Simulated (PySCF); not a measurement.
# C₅H₅N₅Ti (+2): ligand-field states, part 2 of 2

PySCF 2.14.0. Atoms count from 0. The steps go on from the part before.

### Step 5. Ligand-field states: state-averaged CASSCF (apical angle at 105°)

What the job is given:

```
{"job": {"kind": "lf", "basis": {"metal": "x2c-TZVPall", "ligand": "x2c-SVPall"}, "nevpt": true, "reuse": true}, "charge": 2, "metal": "Ti", "open_shell": "d2"}
Ti     0.000000     0.000000     0.000000
N      0.000000     0.000000     2.220000
C      0.000000     0.000000     3.370000
H      0.000000     0.000000     4.450000
N      2.144355     0.000000    -0.574578
C      3.255170     0.000000    -0.872220
H      4.298370     0.000000    -1.151745
N     -2.144355     0.000000    -0.574578
C     -3.255170     0.000000    -0.872220
H     -4.298370     0.000000    -1.151745
N      0.000000     2.144355    -0.574578
C      0.000000     3.255170    -0.872220
H      0.000000     4.298370    -1.151745
N     -0.000000    -2.144355    -0.574578
C     -0.000000    -3.255170    -0.872220
H     -0.000000    -4.298370    -1.151745
```

Method: state-averaged CASSCF of the metal d shell, SC-NEVPT2 on the averaged canonical orbitals, state-interaction spin-orbit coupling.

The log of the run:

```text
basis functions 213, electrons 90, active (2e, 5o)
start from the orbitals of the previous structure
stage 1: DIIS on the effective Fock matrix, level shift 0.30
cycle   1  E = -1307.6277410728  dE = -1.308e+03  max|g| = 2.703e+00
cycle   2  E = -1315.7022242987  dE = -8.074e+00  max|g| = 6.688e-01
cycle   3  E = -1316.5037688602  dE = -8.015e-01  max|g| = 2.687e-01
cycle   4  E = -1316.6153181848  dE = -1.115e-01  max|g| = 1.165e-01
cycle   5  E = -1316.6359863605  dE = -2.067e-02  max|g| = 5.536e-02
cycle   6  E = -1316.6406152327  dE = -4.629e-03  max|g| = 2.456e-02
cycle   7  E = -1316.6417981766  dE = -1.183e-03  max|g| = 1.413e-02
cycle   8  E = -1316.6421381363  dE = -3.400e-04  max|g| = 7.685e-03
cycle   9  E = -1316.6422251577  dE = -8.702e-05  max|g| = 3.810e-03
cycle  10  E = -1316.6422493083  dE = -2.415e-05  max|g| = 1.847e-03
cycle  11  E = -1316.6422565215  dE = -7.213e-06  max|g| = 1.010e-03
cycle  12  E = -1316.6422587363  dE = -2.215e-06  max|g| = 6.434e-04
cycle  13  E = -1316.6422595688  dE = -8.325e-07  max|g| = 3.864e-04
cycle  14  E = -1316.6422599057  dE = -3.369e-07  max|g| = 2.213e-04
cycle  15  E = -1316.6422600211  dE = -1.154e-07  max|g| = 1.140e-04
cycle  16  E = -1316.6422600571  dE = -3.597e-08  max|g| = 6.459e-05
cycle  17  E = -1316.6422600672  dE = -1.013e-08  max|g| = 2.978e-05
cycle  18  E = -1316.6422600698  dE = -2.556e-09  max|g| = 1.365e-05
cycle  19  E = -1316.6422600703  dE = -5.523e-10  max|g| = 6.347e-06
converged average energy = -1316.6422600703

 mult deg   label        CASSCF/cm-1   NEVPT2/cm-1
   3   2   3E                  0.0           0.0
   3   1   3A2              1093.6        1289.5
   3   1   3B2              3411.5        3601.2
   1   1   1A1             11000.8        8940.1
   1   2   1E              11005.6        9130.2
   1   1   1B2             10880.5        9210.8
   3   2   3E               8765.6        9441.0
   1   1   1B1             12183.3       10457.5
   1   1   1B2             16359.0       14603.9
   1   2   1E              18307.0       16675.9
   1   1   1A1             19936.2       17858.4
   3   2   3E              18317.6       17905.4
   3   1   3B1             16644.0       19115.7
   3   1   3A2             22545.2       21989.9
   1   2   1E              26426.0       26333.9
   1   1   1A1             29097.8       26682.0
   1   1   1A2             27384.4       27138.0
   1   1   1B1             29293.9       29498.5
   1   1   1A1             52032.0       48092.0

spin-orbit levels / cm-1
      0.00  x1  3E 1.00
      6.03  x1  3E 1.00
     59.75  x2  3E 0.99
    115.38  x1  3E 0.99
    128.64  x1  3E 1.00
   1362.28  x2  3A2 1.00
   1367.22  x1  3A2 0.99
   3670.51  x2  3B2 1.00
   3675.29  x1  3B2 1.00
   9006.62  x1  1A1 0.99
   9172.21  x1  1B2 0.75 3E 0.25
   9192.84  x2  1E 0.98
   9491.41  x1  3E 1.00
   9516.88  x2  3E 0.98
   9529.51  x1  3E 1.00
   9532.90  x1  3E 0.99
   9597.85  x1  3E 0.75 1B2 0.25
  10526.44  x1  1B1 1.00
  14670.57  x1  1B2 1.00
  16744.04  x2  1E 1.00
  17894.25  x1  1A1 0.62 3E 0.38
  17952.69  x1  3E 1.00
  17974.25  x2  3E 1.00
  17983.75  x1  3E 0.62 1A1 0.38
  17995.93  x1  3E 1.00
  17998.69  x1  3E 1.00
  19189.25  x2  3B1 1.00
  19192.25  x1  3B1 1.00
  22059.85  x2  3A2 1.00
  22061.47  x1  3A2 1.00
```

Run time: 14 s. Hardware: 1 thread of Intel Xeon 6975P-C, shared host; peak memory 0.59 GiB.

Key values:

```
             quantity     value
spin-orbit constant ζ  111 cm⁻¹
```

Powder susceptibility:

```
T (K)  χT (cm³ K/mol)  μ(eff)
    2           0.072    0.76
   20           0.328    1.62
  100           0.790    2.51
  300           1.064    2.92
```

### Step 6. Ligand-field states: state-averaged CASSCF (apical angle at 110°)

What the job is given:

```
{"job": {"kind": "lf", "basis": {"metal": "x2c-TZVPall", "ligand": "x2c-SVPall"}, "nevpt": true, "reuse": true}, "charge": 2, "metal": "Ti", "open_shell": "d2"}
Ti     0.000000     0.000000     0.000000
N      0.000000     0.000000     2.220000
C      0.000000     0.000000     3.370000
H      0.000000     0.000000     4.450000
N      2.086118     0.000000    -0.759285
C      3.166764     0.000000    -1.152608
H      4.181632     0.000000    -1.521990
N     -2.086118     0.000000    -0.759285
C     -3.166764     0.000000    -1.152608
H     -4.181632     0.000000    -1.521990
N      0.000000     2.086118    -0.759285
C      0.000000     3.166764    -1.152608
H      0.000000     4.181632    -1.521990
N     -0.000000    -2.086118    -0.759285
C     -0.000000    -3.166764    -1.152608
H     -0.000000    -4.181632    -1.521990
```

Method: state-averaged CASSCF of the metal d shell, SC-NEVPT2 on the averaged canonical orbitals, state-interaction spin-orbit coupling.

The log of the run:

```text
basis functions 213, electrons 90, active (2e, 5o)
start from the orbitals of the previous structure
stage 1: DIIS on the effective Fock matrix, level shift 0.30
cycle   1  E = -1312.7200793664  dE = -1.313e+03  max|g| = 1.960e+00
cycle   2  E = -1316.2547991522  dE = -3.535e+00  max|g| = 5.478e-01
cycle   3  E = -1316.5877879640  dE = -3.330e-01  max|g| = 1.882e-01
cycle   4  E = -1316.6313421306  dE = -4.355e-02  max|g| = 5.918e-02
cycle   5  E = -1316.6380535608  dE = -6.711e-03  max|g| = 2.840e-02
cycle   6  E = -1316.6393343434  dE = -1.281e-03  max|g| = 1.257e-02
cycle   7  E = -1316.6396310757  dE = -2.967e-04  max|g| = 7.363e-03
cycle   8  E = -1316.6397159114  dE = -8.484e-05  max|g| = 3.964e-03
cycle   9  E = -1316.6397370907  dE = -2.118e-05  max|g| = 2.031e-03
cycle  10  E = -1316.6397420695  dE = -4.979e-06  max|g| = 9.884e-04
cycle  11  E = -1316.6397433840  dE = -1.314e-06  max|g| = 4.492e-04
cycle  12  E = -1316.6397436757  dE = -2.917e-07  max|g| = 1.921e-04
cycle  13  E = -1316.6397437581  dE = -8.246e-08  max|g| = 1.201e-04
cycle  14  E = -1316.6397437850  dE = -2.688e-08  max|g| = 7.158e-05
cycle  15  E = -1316.6397437942  dE = -9.197e-09  max|g| = 4.124e-05
cycle  16  E = -1316.6397437981  dE = -3.906e-09  max|g| = 2.490e-05
cycle  17  E = -1316.6397437995  dE = -1.380e-09  max|g| = 1.291e-05
cycle  18  E = -1316.6397437999  dE = -4.363e-10  max|g| = 6.041e-06
converged average energy = -1316.6397437999

 mult deg   label        CASSCF/cm-1   NEVPT2/cm-1
   3   2   3E                  0.0           0.0
   3   1   3A2              1970.7        2175.5
   3   1   3B2              2132.3        2220.6
   1   1   1A1             10352.1        8305.1
   3   2   3E               8232.2        8892.0
   1   2   1E              10904.8        9058.3
   1   1   1B2             11304.1        9500.5
   1   1   1B1             13219.4       11432.7
   1   1   1B2             15984.5       14114.7
   1   2   1E              17989.5       16227.8
   3   1   3B1             14310.6       16491.9
   3   2   3E              17522.1       16806.7
   1   1   1A1             19546.0       17554.2
   3   1   3A2             20617.3       19888.9
   1   1   1A2             25254.1       24904.0
   1   2   1E              25406.2       25122.8
   1   1   1A1             27482.9       25290.1
   1   1   1B1             27057.8       26920.6
   1   1   1A1             49390.0       44762.7

spin-orbit levels / cm-1
      0.00  x1  3E 1.00
      9.11  x1  3E 1.00
     65.90  x2  3E 1.00
    128.09  x1  3E 1.00
    136.57  x1  3E 1.00
   2251.30  x2  3A2 0.99
   2253.21  x1  3A2 1.00
   2297.77  x2  3B2 0.99
   2303.61  x1  3B2 1.00
   8378.06  x1  1A1 1.00
   8896.87  x1  3E 0.94 1B2 0.06
   8944.82  x1  3E 1.00
   8953.28  x2  3E 0.93 1E 0.07
   8990.13  x1  3E 1.00
   8993.45  x1  3E 1.00
   9145.99  x2  1E 0.93 3E 0.07
   9619.54  x1  1B2 0.94 3E 0.06
  11505.49  x1  1B1 1.00
  14186.77  x1  1B2 1.00
  16286.41  x2  1E 0.94 3B1 0.06
  16566.16  x1  3B1 0.98
  16581.93  x2  3B1 0.93 1E 0.06
  16850.87  x1  3E 1.00
  16855.61  x1  3E 1.00
  16886.17  x2  3E 0.99
  16910.80  x1  3E 1.00
  16916.96  x1  3E 0.98
  17630.96  x1  1A1 1.00
  19964.93  x2  3A2 1.00
  19966.58  x1  3A2 1.00
```

Wall time 13 s (1 thread of Intel Xeon 6975P-C, shared host); peak memory 0.59 GiB.

Key values:

```
             quantity     value
spin-orbit constant ζ  110 cm⁻¹
```

Powder susceptibility:

```
T (K)  χT (cm³ K/mol)  μ(eff)
    2           0.051    0.64
   20           0.304    1.56
  100           0.775    2.49
  300           1.058    2.91
```

### Step 7. The runs side by side

From the NEVPT2 states (cm⁻¹; the spread is that of the fitted one-electron ligand-field levels):

```
step              setting  ground state   next state  orbital spread  Racah B    ζ  μ(eff), 300 K
   2             as given            3E   3A2 at 545           15178      726  112           2.95
   3   apical angle at 90           3A2    3E at 237           16824      736  114           3.00
   4   apical angle at 95            3E    3A2 at 21           16360      733  113           3.00
   5  apical angle at 105            3E  3A2 at 1290           14142      715  111           2.92
   6  apical angle at 110            3E  3A2 at 2176           12898      699  110           2.91
```

### Step 8. Summary of results

This closing draws on all 2 parts.

| quantity | value |
| --- | --- |
| spin-orbit constant ζ (step 2, state-averaged CASSCF) | 112 cm⁻¹ |
| ground multiplicity, μ(eff) at 300 K (step 2, 5 donors at 2.22 Å) | 3, 2.95 μB |
| ground multiplicity, μ(eff) at 300 K (step 3, 5 donors at 2.22 Å) | 3, 3.00 μB |
| ground multiplicity, μ(eff) at 300 K (step 4, 5 donors at 2.22 Å) | 3, 3.00 μB |
| ground multiplicity, μ(eff) at 300 K (step 5, 5 donors at 2.22 Å) | 3, 2.92 μB |
| ground multiplicity, μ(eff) at 300 K (step 6, 5 donors at 2.22 Å) | 3, 2.91 μB |

What this shows: In step 2, χT goes from 0.08 at 2 K to 1.09 cm³ K/mol at 300 K, as higher levels fill or mix in. The spread of the ligand-field levels runs from 12898 cm⁻¹ (apical angle at 110) to 16824 cm⁻¹ (apical angle at 90); μ(eff) at 300 K: 2.91 to 3.00 μB.
